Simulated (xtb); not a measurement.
# GFN0-xTB run of BPNH4Cl (SMILES NB(P)Cl)

Aim: the vertical singlet–triplet gap of BPNH4Cl at GFN0-xTB, from 2 runs. 

The calculation is run with xtb 6.7.1.

19 further runs of the same task are left out: 19 set aside as unsound or not needed.

## Step 1: The structure to begin with

BPNH4Cl: 8 atoms, total charge 0, spin state singlet. As SMILES, `NB(P)Cl`. The shape is that of a GFN2-xTB optimisation. This is one conformer, not always the lowest.

Bond lengths: N1–B2 1.383 Å, B2–P3 1.920 Å, B2–Cl4 1.734 Å, N1–H5 1.007 Å, N1–H6 1.008 Å, P3–H7 1.384 Å, P3–H8 1.382 Å. Angles: N1–B2–P3 122.1°, N1–B2–Cl4 118.2°, P3–B2–Cl4 119.5°, B2–N1–H5 123.7°, B2–N1–H6 123.1°, B2–P3–H7 96.6°, B2–P3–H8 96.6°, H5–N1–H6 113.2°, H7–P3–H8 93.8°.

## Step 2: Energy and forces at GFN0-xTB

File start.xyz:

```xyz
8
BClH4NP
N     -0.19581     1.28138    -0.28528
B     -0.51761    -0.04861    -0.08301
P      0.53293    -1.19128     1.04681
Cl    -1.98116    -0.65514    -0.78914
H      0.62008     1.72381     0.10486
H     -0.77256     1.91154    -0.81964
H      1.77076    -0.73781     0.62434
H      0.54338    -2.28388     0.20105
```

The run is started by

```sh
$ xtb start.xyz --grad --gfn0 --json | tee run.log
```

Standard output, cut to the lines that bear on the results:

```text
* xtb version 6.7.1
[...]
[WARNING] Please study the warnings concerning your input carefully
-1- prog_main_parseArguments: The use of '--gfn0' is discouraged, please use '--gfn 0' next time
########################################################################
[...]
          :  # basis functions                  36          :
[...]
          :  # electrons                        24          :
[...]
 Zeroth order Hamiltonian       ...        0 min,  0.000 sec ( 15.261%)
[...]
         ::                     SUMMARY                     ::
         :::::::::::::::::::::::::::::::::::::::::::::::::::::
         :: total energy             -13.237639983404 Eh    ::
         :: gradient norm              0.026975399635 Eh/a0 ::
         :: HOMO-LUMO gap              4.620874641966 eV    ::
         ::.................................................::
         :: H0 energy                -13.271606065468 Eh    ::
         :: repulsion energy           0.115000892147 Eh    ::
         :: electrostat energy        -0.071201781920 Eh    ::
         :: -> Gsolv                   0.000000000000 Eh    ::
         ::    -> Gsasa                0.000000000000 Eh    ::
         ::    -> Gshift               0.000000000000 Eh    ::
         :: dispersion energy         -0.002026408058 Eh    ::
         :: short-range corr.         -0.007806620104 Eh    ::
         :: add. restraining           0.000000000000 Eh    ::
         :: total charge               0.000000000000 e     ::
         :::::::::::::::::::::::::::::::::::::::::::::::::::::
[...]
        12        2.0000           -0.4006414             -10.9020 (HOMO)
        13                         -0.2308274              -6.2811 (LUMO)
[...]
     #   Z          covCN         q      C6AA      α(0)
     1   7          2.600    -1.026    51.975    10.793
     2   5          2.615     0.180    32.265     9.344
     3  15          2.986     0.121   158.554    22.565
     4  17          0.914    -0.154   101.950    15.435
     5   1          0.860     0.388     0.502     1.110
     6   1          0.860     0.417     0.450     1.051
     7   1          0.977     0.037     2.479     2.460
     8   1          0.977     0.037     2.483     2.462
[...]
     #   Z sym  total        # sym  WBO       # sym  WBO       # sym  WBO
 ---------------------------------------------------------------------------
     1   7      3.135 --     2      1.160     5      0.959     6      0.957
     2   5      3.027 --     1      1.160     3      0.956     4      0.893
     3  15      3.001 --     7      0.984     8      0.982     2      0.956
     4  17      0.991 --     2      0.893
     5   1      0.971 --     1      0.959
     6   1      0.977 --     1      0.957
     7   1      0.984 --     3      0.984
     8   1      0.985 --     3      0.982
 ---------------------------------------------------------------------------
[...]
          | TOTAL ENERGY              -13.237639983404 Eh   |
          | GRADIENT NORM               0.026975399635 Eh/α |
          | HOMO-LUMO GAP               4.620874641966 eV   |
           -------------------------------------------------
[...]
```

Standard error:

```text
normal termination of xtb
```

Wall time 0.03 s (1 thread of Arm Neoverse N1, shared host).

## Step 3: The triplet at the same level

File xcontrol:

```
$chrg 0
$spin 2
$end
```

File coord:

```
$coord angs
    -0.1958100     1.2813800    -0.2852800  N
    -0.5176100    -0.0486100    -0.0830100  B
     0.5329300    -1.1912800     1.0468100  P
    -1.9811600    -0.6551400    -0.7891400  Cl
     0.6200800     1.7238100     0.1048600  H
    -0.7725600     1.9115400    -0.8196400  H
     1.7707600    -0.7378100     0.6243400  H
     0.5433800    -2.2838800     0.2010500  H
$end
```

The run is started by

```sh
$ xtb coord --gfn0 -I xcontrol --grad --json --parallel 1 > xtb.out 2> xtb.err
```

Standard output, cut to the lines that bear on the results:

```text
* xtb version 6.7.1
[...]
          :  # basis functions                  36          :
[...]
          :  # electrons                        24          :
[...]
 Zeroth order Hamiltonian       ...        0 min,  0.000 sec ( 14.537%)
[...]
         ::                     SUMMARY                     ::
         :::::::::::::::::::::::::::::::::::::::::::::::::::::
         :: total energy             -13.067826153101 Eh    ::
         :: gradient norm              0.091761594528 Eh/a0 ::
         :: HOMO-LUMO gap              0.476722606836 eV    ::
         ::.................................................::
         :: H0 energy                -13.101792235166 Eh    ::
         :: repulsion energy           0.115000892147 Eh    ::
         :: electrostat energy        -0.071201781920 Eh    ::
         :: -> Gsolv                   0.000000000000 Eh    ::
         ::    -> Gsasa                0.000000000000 Eh    ::
         ::    -> Gshift               0.000000000000 Eh    ::
         :: dispersion energy         -0.002026408058 Eh    ::
         :: short-range corr.         -0.007806620104 Eh    ::
         :: add. restraining           0.000000000000 Eh    ::
         :: total charge               0.000000000000 e     ::
         :::::::::::::::::::::::::::::::::::::::::::::::::::::
[...]
        13        0.9999           -0.2308274              -6.2811 (HOMO)
        14        0.0001           -0.2133082              -5.8044 (LUMO)
[...]
     #   Z          covCN         q      C6AA      α(0)
     1   7          2.600    -1.026    51.975    10.793
     2   5          2.615     0.180    32.265     9.344
     3  15          2.986     0.121   158.554    22.565
     4  17          0.914    -0.154   101.950    15.435
     5   1          0.860     0.388     0.502     1.110
     6   1          0.860     0.417     0.450     1.051
     7   1          0.977     0.037     2.479     2.460
     8   1          0.977     0.037     2.483     2.462
[...]
          | TOTAL ENERGY              -13.067826153101 Eh   |
          | GRADIENT NORM               0.091761594528 Eh/α |
          | HOMO-LUMO GAP               0.476722606836 eV   |
           -------------------------------------------------
[...]
```

Standard error:

```text
normal termination of xtb
```

It took 0.03 s on 1 thread of Arm Neoverse N1, shared host.

## Step 4: What came out

At GFN0-xTB:

```
                                        quantity         value
                           singlet: total energy  -13.23764 Eh
                          singlet: dipole moment        2.92 D
                            singlet: HOMO energy     -10.90 eV
                            singlet: LUMO energy      -6.28 eV
                          singlet: HOMO–LUMO gap       4.62 eV
                      singlet: dispersion energy  -5.32 kJ/mol
               singlet: largest force on an atom    0.935 eV/Å
         singlet: mean polarisability (D4 model)    65.2 bohr³
                           triplet: total energy  -13.06783 Eh
                          triplet: dipole moment        4.18 D
            triplet: HOMO energy (partly filled)      -6.28 eV
                            triplet: LUMO energy      -5.80 eV
                      triplet: dispersion energy  -5.32 kJ/mol
               triplet: largest force on an atom    3.530 eV/Å
         triplet: mean polarisability (D4 model)    65.2 bohr³
vertical energy of the triplet above the singlet      4.621 eV
```

What this shows: The method runs without spin polarisation, so open shells lack the exchange term that lowers high spin: such gaps come out too high and can have the wrong sign. The largest force (singlet) is 0.94 eV/Å: the shape isn't a stationary point for this species at this level. At this shape the triplet lies 4.62 eV (446 kJ/mol) above the singlet.
